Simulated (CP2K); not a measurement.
# C2Br4 (SMILES BrC(Br)=C(Br)Br) at MNDO

Aim: the vertical singlet–triplet gap of C2Br4 at MNDO, from 2 runs. 

The results are computed with CP2K 2026.2.

2 further runs of the same task are left out: 2 set aside as unsound or not needed.

### 1 Starting point

C2Br4: 6 atoms, total charge 0, spin state singlet. SMILES: `BrC(Br)=C(Br)Br`. The coordinates come from a GFN2-xTB relaxation.

Bond lengths: Br1–C2 1.880 Å, C2–Br3 1.880 Å, C2–C4 1.336 Å, C4–Br5 1.880 Å, C4–Br6 1.880 Å. Angles: Br1–C2–Br3 115.8°, Br1–C2–C4 122.1°, Br3–C2–C4 122.1°, C2–C4–Br5 122.1°, C2–C4–Br6 122.1°, Br5–C4–Br6 115.8°.

### 2 Energy and forces at MNDO

Contents of molecule.inp:

```
&GLOBAL
 PROJECT_NAME molecule
 RUN_TYPE ENERGY_FORCE
 PRINT_LEVEL MEDIUM
&END GLOBAL
&FORCE_EVAL
 METHOD Quickstep
 &DFT
  CHARGE 0
  MULTIPLICITY 1
  &QS
   METHOD MNDO
   EPS_DEFAULT 1.0E-10
   &SE
    &COULOMB
     CUTOFF [angstrom] 50
     RC_RANGE [angstrom] 0
    &END COULOMB
    &EXCHANGE
     CUTOFF [angstrom] 50
     RC_RANGE [angstrom] 0
    &END EXCHANGE
   &END SE
  &END QS
  &POISSON
   PERIODIC NONE
   POISSON_SOLVER ANALYTIC
  &END POISSON
  &SCF
   SCF_GUESS ATOMIC
   EPS_SCF 1.0E-06
   MAX_SCF 100
   ADDED_MOS 8
   &DIAGONALIZATION
    ALGORITHM STANDARD
   &END DIAGONALIZATION
   &MIXING
    METHOD DIRECT_P_MIXING
    ALPHA 0.4
   &END MIXING
  &END SCF
  &PRINT
   &MOMENTS
    PERIODIC F
    REFERENCE COM
    MAX_MOMENT 1
   &END MOMENTS
   &MO ON
    ENERGIES T
    OCCUPATION_NUMBERS T
    NDIGITS 6
    &EACH
     QS_SCF 0
    &END EACH
    ADD_LAST NUMERIC
   &END MO
   &HIRSHFELD OFF
   &END HIRSHFELD
  &END PRINT
 &END DFT
 &SUBSYS
  &CELL
   ABC [angstrom] 16.1 15.7 13.7
   PERIODIC NONE
  &END CELL
  &COORD
   UNIT bohr
   Br    -2.0505229    -3.4991681    -1.5960627
   C     -1.1955730    -0.3966724    -0.0894407
   Br    -3.9179125     1.5256515     1.1429631
   C      1.1959132     0.3952362     0.0904045
   Br     3.9199723    -1.5242342    -1.1432654
   Br     2.0481419     3.4991870     1.5954013
  &END COORD
  &TOPOLOGY
   &CENTER_COORDINATES
   &END CENTER_COORDINATES
  &END TOPOLOGY
 &END SUBSYS
 &PRINT
  &FORCES ON
  &END FORCES
 &END PRINT
&END FORCE_EVAL
```

On the command line:

```
OMP_NUM_THREADS=1 cp2k.psmp -i molecule.inp > molecule.out 2>&1
```

The program printed, shortened:

```text
CP2K| version string:                                       CP2K version 2026.2
[...]
 GLOBAL| Method name                                                        CP2K
[...]
 GLOBAL| Run type                                                   ENERGY_FORCE
[...]
 *** WARNING in qs_environment.F:2210 :: More added MOs requested than     ***
 *** available. The full set of unoccupied MOs will be used. Use           ***
 *** 'ADDED_MOS -1' to always use all available MOs and to get rid of this ***
[...]
                             - Atoms:                                          6
[...]
                             - Spherical basis functions:                     24
[...]
 Number of electrons:                                                         36
[...]
     1 P_Mix/Diag. 0.40E+00    0.0     0.79801003       -56.3802115950 -5.64E+01
[...]
    16 DIIS/Diag.  0.88E-07    0.0     0.00000023       -60.4774339084 -8.55E-12
  *** SCF run converged in    16 steps ***
  Core-core repulsion energy [eV]:                           2563.23354006476575
  Core Hamiltonian energy [eV]:                             -2716.22617787767695
  Two-electron integral energy [eV]:                        -2985.36406185656551
  Electronic energy [eV]:                                   -4208.90820880595948
  Total energy [eV]:                                        -1645.67466874119373
  Atomic reference energy [eV]:                              1647.18538347463618
  Heat of formation [kcal/mol]:                                34.83791213110297
[...]
 SE_DIPOLE| Moment [Debye]         -0.00007905       0.00057942       0.00037460
 SE_DIPOLE| Derivative [a.u.]       0.00000000       0.00000000       0.00000000
 ENERGY| Total FORCE_EVAL ( QS ) energy [hartree]            -60.477433908407917
 FORCES| Atomic forces [hartree/bohr]
 FORCES|   Atom     x               y               z               |f|
 FORCES|      1  3.66520456E-03  3.20625393E-02  1.60956705E-02   3.60625951E-02
 FORCES|      2 -2.76127744E-02 -9.07043726E-03 -2.28412092E-03   2.91539937E-02
 FORCES|      3  2.40052206E-02 -2.29350034E-02 -1.38744717E-02   3.59828565E-02
 FORCES|      4  2.76467562E-02  9.07240505E-03  2.15642756E-03   2.91770773E-02
 FORCES|      5 -2.41379809E-02  2.29096655E-02  1.39361453E-02   3.60792328E-02
 FORCES|      6 -3.56642608E-03 -3.20391692E-02 -1.60296508E-02   3.60024647E-02
 FORCES| Sum    -5.55111512E-16 -1.05471187E-15 -1.94289029E-16
 FORCES| Total atomic force                                       1.20760679E-15
[...]
```

Wall time 0.95 s (1 thread of Intel Xeon Platinum 8488C (Sapphire Rapids), shared host); peak memory 0.19 GiB.

### 3 The triplet at the same level

Contents of molecule.inp:

```
&GLOBAL
    PROJECT_NAME molecule
    RUN_TYPE ENERGY_FORCE
    PRINT_LEVEL MEDIUM
&END GLOBAL

&FORCE_EVAL
    METHOD QUICKSTEP
    &DFT
        MULTIPLICITY 3
        UKS T
        &QS
            METHOD MNDO
            EPS_DEFAULT 1.0E-10
            &SE
                &COULOMB
                    CUTOFF [angstrom] 50
                    RC_RANGE [angstrom] 0
                &END COULOMB
                &EXCHANGE
                    CUTOFF [angstrom] 50
                    RC_RANGE [angstrom] 0
                &END EXCHANGE
            &END SE
        &END QS
        # cluster boundary conditions
        &POISSON
            PERIODIC NONE
            POISSON_SOLVER ANALYTIC
        &END POISSON
        # self-consistent field
        &SCF
            SCF_GUESS ATOMIC
            EPS_SCF 1.0E-06
            MAX_SCF 150
            ADDED_MOS 2
            &DIAGONALIZATION
                ALGORITHM STANDARD
            &END DIAGONALIZATION
            &MIXING
                METHOD DIRECT_P_MIXING
                ALPHA 0.4
            &END MIXING
        &END SCF
        &PRINT
            &MOMENTS
                PERIODIC F
                REFERENCE COM
                MAX_MOMENT 1
            &END MOMENTS
            &MO ON
                ENERGIES T
                OCCUPATION_NUMBERS T
                NDIGITS 6
                &EACH
                    QS_SCF 0
                &END EACH
                ADD_LAST NUMERIC
            &END MO
            &HIRSHFELD OFF
            &END HIRSHFELD
        &END PRINT
    &END DFT
    &SUBSYS
        # vacuum box
        &CELL
            ABC 16.1 15.7 13.7
            PERIODIC NONE
        &END CELL
        &COORD
            UNIT bohr
            Br    -2.0505229    -3.4991681    -1.5960627
            C     -1.1955730    -0.3966724    -0.0894407
            Br    -3.9179125     1.5256515     1.1429631
            C      1.1959132     0.3952362     0.0904045
            Br     3.9199723    -1.5242342    -1.1432654
            Br     2.0481419     3.4991870     1.5954013
        &END COORD
        &TOPOLOGY
            &CENTER_COORDINATES
            &END CENTER_COORDINATES
        &END TOPOLOGY
    &END SUBSYS
    &PRINT
        &FORCES ON
        &END FORCES
    &END PRINT
&END FORCE_EVAL
```

On the command line:

```
OMP_NUM_THREADS=1 cp2k.psmp -i molecule.inp -o molecule.out
```

The program printed, shortened:

```text
CP2K| version string:                                       CP2K version 2026.2
[...]
 GLOBAL| Method name                                                        CP2K
[...]
 GLOBAL| Run type                                                   ENERGY_FORCE
[...]
                             - Atoms:                                          6
[...]
                             - Spherical basis functions:                     24
[...]
 Number of electrons:                                                         19
[...]
     1 P_Mix/Diag. 0.40E+00    0.0     0.41534100       -56.3802115950 -5.64E+01
[...]
    43 DIIS/Diag.  0.23E-06    0.0     0.00000077       -60.3588704523 -7.30E-12
  *** SCF run converged in    43 steps ***
  Core-core repulsion energy [eV]:                           2563.23354006476575
  Core Hamiltonian energy [eV]:                             -2723.53330907175905
  Two-electron integral energy [eV]:                        -2964.29724803665613
  Electronic energy [eV]:                                   -4205.68193309008711
  Total energy [eV]:                                        -1642.44839302532137
  Atomic reference energy [eV]:                              1647.18538347463618
  Heat of formation [kcal/mol]:                               109.23760349054699
[...]
 SE_DIPOLE| Moment [Debye]         -0.00012762       0.00080705      -0.00199225
 SE_DIPOLE| Derivative [a.u.]       0.00000000       0.00000000       0.00000000
 ENERGY| Total FORCE_EVAL ( QS ) energy [hartree]            -60.358870452291271
 FORCES| Atomic forces [hartree/bohr]
 FORCES|   Atom     x               y               z               |f|
 FORCES|      1  3.63367607E-03  1.97938843E-02  9.83761996E-03   2.24004514E-02
 FORCES|      2 -9.74398615E-02 -3.21798388E-02 -7.53401558E-03   1.02892322E-01
 FORCES|      3  1.58723096E-02 -1.33801770E-02 -8.23715532E-03   2.23340564E-02
 FORCES|      4  9.74658072E-02  3.22025915E-02  7.40761453E-03   1.02914835E-01
 FORCES|      5 -1.59847991E-02  1.33506512E-02  8.30019542E-03   2.24197888E-02
 FORCES|      6 -3.54713233E-03 -1.97871112E-02 -9.77425901E-03   2.23528087E-02
 FORCES| Sum     3.33066907E-16  1.94289029E-16 -7.49400542E-16
 FORCES| Total atomic force                                       8.42782869E-16
[...]
```

Wall time 1.1 s (1 thread of Intel Xeon Platinum 8488C (Sapphire Rapids), shared host); peak memory 0.19 GiB.

### 4 Results

At MNDO:

| quantity | value |
| --- | --- |
| singlet: total energy | -60.47743 Eh |
| singlet: dipole moment | 0.00 D |
| singlet: HOMO energy | -10.64 eV |
| singlet: LUMO energy | -1.09 eV |
| singlet: HOMO–LUMO gap | 9.55 eV |
| singlet: heat of formation at this unrelaxed shape | 34.8 kcal/mol |
| singlet: largest force on an atom | 1.855 eV/Å |
| triplet: total energy | -60.35887 Eh |
| triplet: dipole moment | 0.00 D |
| triplet: HOMO energy (highest over α and β) | -7.33 eV |
| triplet: LUMO energy (lowest over α and β) | -3.96 eV |
| triplet: heat of formation at this unrelaxed shape | 109.2 kcal/mol |
| triplet: largest force on an atom | 5.292 eV/Å |
| vertical energy of the triplet above the singlet | 3.226 eV |

In words: At this shape the triplet lies 3.23 eV (311 kJ/mol) above the singlet. The largest force (singlet) is 1.86 eV/Å: the shape isn't a stationary point for this species at this level.
